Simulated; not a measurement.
# C4H8BF3O, C4H8O, BF3: relaxing the atoms, harmonic vibrations and batch of species, part 3 of 3

The task, for C4H8BF3O, C4H8O, BF3: 17 runs in a chain (relaxing the atoms, harmonic vibrations and batch of species).

DFT B3LYP+D3(BJ), Gaussian basis def2-TZVP, and further levels as typed in the inputs.

## 14. Batch of species: PBE, Gaussian basis def2-TZVPP

It takes final geometries of earlier steps.

Contents of input.yaml:

```yaml
basis:
  gaussian: { orbitals: def2-TZVPP }
hamiltonian:
  xc: pbe
batch:
  members: [c.yaml, b.yaml, f.yaml, gb.yaml, gf.yaml, db.yaml, df.yaml]
# b.yaml, one of 7 members:
crystal:
  periodic: [false, false, false]
  atoms:
    - { symbol: C, position_ang: [-0.8956458, -0.53720686, -0.25456215] }
    - { symbol: C, position_ang: [0.50714383, -0.92070129, 0.22514112] }
    - { symbol: C, position_ang: [1.30034957, 0.34405485, -0.09605896] }
    - { symbol: O, position_ang: [0.3825581, 1.43560525, 0.02896907] }
    - { symbol: C, position_ang: [-0.95780201, 0.94140359, 0.12200128] }
    - { symbol: H, position_ang: [-1.68832826, -1.12336529, 0.20985] }
    - { symbol: H, position_ang: [-0.97170823, -0.65851037, -1.3374503] }
    - { symbol: H, position_ang: [0.90784043, -1.80552646, -0.26895651] }
    - { symbol: H, position_ang: [0.50191265, -1.10446287, 1.3018728] }
    - { symbol: H, position_ang: [2.13686696, 0.51191006, 0.58486591] }
    - { symbol: H, position_ang: [1.6901821, 0.31586277, -1.12046374] }
    - { symbol: H, position_ang: [-1.32026378, 1.07229395, 1.14848009] }
    - { symbol: H, position_ang: [-1.59310556, 1.52864266, -0.54368263] }
```

Command:

```bash
$ dft run input.yaml --threads 4 --pin off --max-ram 12288MiB --backend cpu --events-out ev --progress --plain --runs-dir out
```

The program printed, cut to the lines that bear on the results:

```text
Warning: RAYON_NUM_THREADS=4 ignored (pool sized by the plan → 4); use --threads N
[...]
Functional definition: PBE
[...]
Member 2: Total energy: -8826.96907414 eV, -324.3851303401 hartree
Member 1: Total energy: -6319.58346135 eV, -232.2404086372 hartree
Member 4: Total energy: -8826.21547849 eV, -324.3574362106 hartree
Member 5: Total energy: -6319.52610826 eV, -232.2383009500 hartree
Member 3: Total energy: -6319.55041638 eV, -232.2391942567 hartree
Member 6: Total energy: -8826.19172841 eV, -324.3565634114 hartree
Member 0: Total energy: -15147.13511346 eV, -556.6469483225 hartree
```

It took 17 s on 4 threads of Intel Xeon Platinum 8259CL at 2.50GHz (Skylake/Cascade Lake), shared host; peak memory 2.3 GiB.

## 15. Batch of species: r2SCAN, Gaussian basis def2-TZVPP

It takes final geometries of earlier steps.

input.yaml, as its differences from that of step 14:

```diff
@@ -3,3 +3,3 @@
 hamiltonian:
-  xc: pbe
+  xc: r2scan
 batch:
```

Command:

```bash
$ dft run input.yaml --threads 4 --pin off --max-ram 12288MiB --backend cpu --events-out ev --progress --plain --runs-dir out
```

The program printed, cut to the lines that bear on the results:

```text
Warning: RAYON_NUM_THREADS=4 ignored (pool sized by the plan → 4); use --threads N
[...]
Functional definition: r2SCAN
[...]
Member 2: Total energy: -8832.07294763 eV, -324.5726942314 hartree
Member 1: Total energy: -6324.01743649 eV, -232.4033542179 hartree
Member 4: Total energy: -8831.21172858 eV, -324.5410450152 hartree
Member 5: Total energy: -6323.95804165 eV, -232.4011714977 hartree
Member 6: Total energy: -8831.19430428 eV, -324.5404046838 hartree
Member 3: Total energy: -6323.97749379 eV, -232.4018863510 hartree
Member 0: Total energy: -15156.88517607 eV, -557.0052565149 hartree
```

Run time: 30 s. Hardware: 4 threads of Intel Xeon Platinum 8259CL at 2.50GHz (Skylake/Cascade Lake), shared host; peak memory 2.4 GiB.

## 16. Batch of species: B3LYP, Gaussian basis def2-TZVPP

It takes final geometries of earlier steps.

input.yaml, as its differences from that of step 15:

```diff
@@ -3,3 +3,3 @@
 hamiltonian:
-  xc: r2scan
+  xc: { name: B3LYP }
 batch:
```

Command:

```bash
$ dft run input.yaml --threads 4 --pin off --max-ram 12288MiB --backend cpu --events-out ev --progress --plain --runs-dir out
```

The program printed, cut to the lines that bear on the results:

```text
Warning: RAYON_NUM_THREADS=4 ignored (pool sized by the plan → 4); use --threads N
[...]
[... 1 set-up line as earlier in the session ...]
[...]
Member 2: Total energy: -8835.92260562 eV, -324.7141665529 hartree
Member 1: Total energy: -6327.91167412 eV, -232.5464648114 hartree
Member 5: Total energy: -6327.85298894 eV, -232.5443081708 hartree
Member 6: Total energy: -8835.04257195 eV, -324.6818259123 hartree
Member 4: Total energy: -8835.06210678 eV, -324.6825438041 hartree
Member 3: Total energy: -6327.87475175 eV, -232.5451079394 hartree
Member 0: Total energy: -15164.37406486 eV, -557.2804681019 hartree
```

Wall time 32 s (4 threads of Intel Xeon Platinum 8259CL at 2.50GHz (Skylake/Cascade Lake), shared host); peak memory 3.1 GiB.

## 17. Batch of species: PBE0, Gaussian basis def2-TZVPP

It takes final geometries of earlier steps.

input.yaml, as its differences from that of step 16:

```diff
@@ -3,3 +3,3 @@
 hamiltonian:
-  xc: { name: B3LYP }
+  xc: pbe0
 batch:
```

Command:

```bash
$ dft run input.yaml --threads 4 --pin off --max-ram 12288MiB --backend cpu --events-out ev --progress --plain --runs-dir out
```

The program printed, cut to the lines that bear on the results:

```text
Warning: RAYON_NUM_THREADS=4 ignored (pool sized by the plan → 4); use --threads N
[...]
Functional definition: PBE0
[...]
Member 2: Total energy: -8827.09076868 eV, -324.3896025319 hartree
Member 1: Total energy: -6320.33509960 eV, -232.2680308333 hartree
Member 5: Total energy: -6320.25028509 eV, -232.2649139576 hartree
Member 6: Total energy: -8826.17858237 eV, -324.3560803033 hartree
Member 4: Total energy: -8826.19717448 eV, -324.3567635510 hartree
Member 3: Total energy: -6320.26980582 eV, -232.2656313310 hartree
Member 0: Total energy: -15148.08535138 eV, -556.6818689221 hartree
```

It took 29 s on 4 threads of Intel Xeon Platinum 8259CL at 2.50GHz (Skylake/Cascade Lake), shared host; peak memory 3.1 GiB.

## 18. Batch of species: wB97X-V, Gaussian basis def2-TZVPP

It takes final geometries of earlier steps.

input.yaml, as its differences from that of step 17:

```diff
@@ -3,3 +3,3 @@
 hamiltonian:
-  xc: pbe0
+  xc: { name: wB97X-V }
 batch:
```

Command:

```bash
$ dft run input.yaml --threads 4 --pin off --max-ram 12288MiB --backend cpu --events-out ev --progress --plain --runs-dir out
```

The program printed, cut to the lines that bear on the results:

```text
Warning: RAYON_NUM_THREADS=4 ignored (pool sized by the plan → 4); use --threads N
[...]
Functional definition: wB97X-V
[...]
      + integral(e_c_pw_opposite_spin*poly(b97_u_opposite, cos0, cos1)) + vv10(b, c)
[...]
      + integral(e_c_pw_opposite_spin*poly(b97_u_opposite, cos0, cos1)) + vv10(b, c)
[...]
      + integral(e_c_pw_opposite_spin*poly(b97_u_opposite, cos0, cos1)) + vv10(b, c)
[...]
      + integral(e_c_pw_opposite_spin*poly(b97_u_opposite, cos0, cos1)) + vv10(b, c)
[...]
      + integral(e_c_pw_opposite_spin*poly(b97_u_opposite, cos0, cos1)) + vv10(b, c)
Member 2: Total energy: -8832.81695319 eV, -324.6000359312 hartree
Member 1: Total energy: -6325.95234914 eV, -232.4744609464 hartree
Member 6: Total energy: -8831.94309830 eV, -324.5679223565 hartree
Member 5: Total energy: -6325.87985243 eV, -232.4717967415 hartree
Member 3: Total energy: -6325.90134769 eV, -232.4725866778 hartree
Member 4: Total energy: -8831.96424847 eV, -324.5686996108 hartree
Member 0: Total energy: -15159.59654037 eV, -557.1048973150 hartree
```

It took 72 s on 4 threads of Intel Xeon Platinum 8259CL at 2.50GHz (Skylake/Cascade Lake), shared host; peak memory 4.2 GiB.

## 19. Batch of species: wB97M-V, Gaussian basis def2-TZVPP

It takes final geometries of earlier steps.

input.yaml, as its differences from that of step 18:

```diff
@@ -3,3 +3,3 @@
 hamiltonian:
-  xc: { name: wB97X-V }
+  xc: { name: wB97M-V }
 batch:
```

Command:

```bash
$ dft run input.yaml --threads 4 --pin off --max-ram 12288MiB --backend cpu --events-out ev --progress --plain --runs-dir out
```

The program printed, cut to the lines that bear on the results:

```text
Warning: RAYON_NUM_THREADS=4 ignored (pool sized by the plan → 4); use --threads N
[...]
Functional definition: wB97M-V
[...]
  gx(w, u) = 1 - cx + cx01*u + cx10*w
  gss(w, u) = css00 + css04*u^4 + css10*w + css20*w^2 + css43*w^4*u^3
  gos(w, u) = cos00 + cos10*w + (cos20 + cos21*u)*w^2 + (cos60 + cos61*u)*w^6
[...]
      + integral(e_c_pw_mod_opposite_spin*gos(b97_w_opposite, b97_u_opposite)) + vv10(b, c)
[...]
  gx(w, u) = 1 - cx + cx01*u + cx10*w
[...]
      + integral(e_c_pw_mod_opposite_spin*gos(b97_w_opposite, b97_u_opposite)) + vv10(b, c)
Member 2: Total energy: -8833.75425547 eV, -324.6344811549 hartree
Member 1: Total energy: -6324.80571088 eV, -232.4323227675 hartree
Member 6: Total energy: -8832.88158445 eV, -324.6024110864 hartree
Member 5: Total energy: -6324.73673384 eV, -232.4297879083 hartree
Member 3: Total energy: -6324.75987326 eV, -232.4306382660 hartree
Member 4: Total energy: -8832.90417910 eV, -324.6032414245 hartree
Member 0: Total energy: -15159.39134165 eV, -557.0973564010 hartree
```

Run time: 72 s. Hardware: 4 threads of Intel Xeon Platinum 8259CL at 2.50GHz (Skylake/Cascade Lake), shared host; peak memory 4.2 GiB.

## 20. Batch of species: B2PLYP, Gaussian basis def2-TZVPP

It takes final geometries of earlier steps.

input.yaml, as its differences from that of step 19:

```diff
@@ -3,3 +3,3 @@
 hamiltonian:
-  xc: { name: wB97M-V }
+  xc: { name: B2PLYP }
 batch:
```

Command:

```bash
$ dft run input.yaml --threads 4 --pin off --max-ram 12288MiB --backend cpu --events-out ev --progress --plain --runs-dir out
```

The program printed, cut to the lines that bear on the results:

```text
Warning: RAYON_NUM_THREADS=4 ignored (pool sized by the plan → 4); use --threads N
[...]
Functional definition: B2PLYP
[...]
Member 2: Total energy: -8831.06594945 eV, -324.5356877309 hartree
Member 1: Total energy: -6322.28935121 eV, -232.3398482555 hartree
Member 4: Total energy: -8830.20548494 eV, -324.5040662434 hartree
Member 3: Total energy: -6322.27450781 eV, -232.3393027706 hartree
Member 6: Total energy: -8830.16962320 eV, -324.5027483486 hartree
Member 5: Total energy: -6322.23218018 eV, -232.3377472586 hartree
Member 0: Total energy: -15154.01749610 eV, -556.8998712199 hartree
```

It took 69 s on 4 threads of Intel Xeon Platinum 8259CL at 2.50GHz (Skylake/Cascade Lake), shared host; peak memory 5.9 GiB.

## 21. Batch of species: B3LYP+D3(BJ), Gaussian basis def2-TZVPP

It takes final geometries of earlier steps.

input.yaml, as its differences from that of step 20:

```diff
@@ -3,3 +3,4 @@
 hamiltonian:
-  xc: { name: B2PLYP }
+  xc: { name: B3LYP }
+  dispersion: d3bj
 batch:
```

Command:

```bash
$ dft run input.yaml --threads 4 --pin off --max-ram 12288MiB --backend cpu --events-out ev --progress --plain --runs-dir out
```

The program printed, cut to the lines that bear on the results:

```text
Warning: RAYON_NUM_THREADS=4 ignored (pool sized by the plan → 4); use --threads N
[...]
[... 1 set-up line as earlier in the session ...]
[...]
Member 2: Total energy: -8835.97766715 eV, -324.7161900272 hartree
Member 1: Total energy: -6328.33372766 eV, -232.5619749930 hartree
Member 5: Total energy: -6328.27438488 eV, -232.5597941860 hartree
Member 6: Total energy: -8835.09751148 eV, -324.6838449025 hartree
Member 3: Total energy: -6328.29614770 eV, -232.5605939547 hartree
Member 4: Total energy: -8835.11704631 eV, -324.6845627944 hartree
Member 0: Total energy: -15165.03154357 eV, -557.3046299987 hartree
```

It took 32 s on 4 threads of Intel Xeon Platinum 8259CL at 2.50GHz (Skylake/Cascade Lake), shared host; peak memory 3.1 GiB.

## 22. The runs side by side

What follows sums up all 3 parts.

```
step    system                                   level  energy above the lowest (eV)  charge  2S+1 typed  ⟨S²⟩  dipole (D)     time
   2  C4H8BF3O  B3LYP+D3(BJ), Gaussian basis def2-TZVP                         0.000       0           1  0.00        6.57  3.3 min
   3  C4H8BF3O  B3LYP+D3(BJ), Gaussian basis def2-TZVP                         0.000       0           1  0.00        6.57   15 min
   6     C4H8O  B3LYP+D3(BJ), Gaussian basis def2-TZVP                         0.000       0           1  0.00        1.82     28 s
   7     C4H8O  B3LYP+D3(BJ), Gaussian basis def2-TZVP                         0.000       0           1  0.00        1.82  1.7 min
   9       BF3  B3LYP+D3(BJ), Gaussian basis def2-TZVP                         0.000       0           1  0.00        0.00    3.8 s
  10       BF3  B3LYP+D3(BJ), Gaussian basis def2-TZVP                         0.000       0           1  0.00        0.00    5.3 s
```

Energies compare only among runs of one formula, size, charge, level and basis; each such set counts from its lowest member.

```
                      quantity             value
 harmonic frequencies (step 3)   41 to 3161 cm⁻¹
    zero-point energy (step 3)          3.589 eV
 harmonic frequencies (step 7)   59 to 3106 cm⁻¹
    zero-point energy (step 7)          3.170 eV
harmonic frequencies (step 10)  472 to 1450 cm⁻¹
   zero-point energy (step 10)          0.335 eV
```

In words: In step 3 all modes are real: a minimum. In step 7 all modes are real: a minimum. In step 10 all modes are real: a minimum.
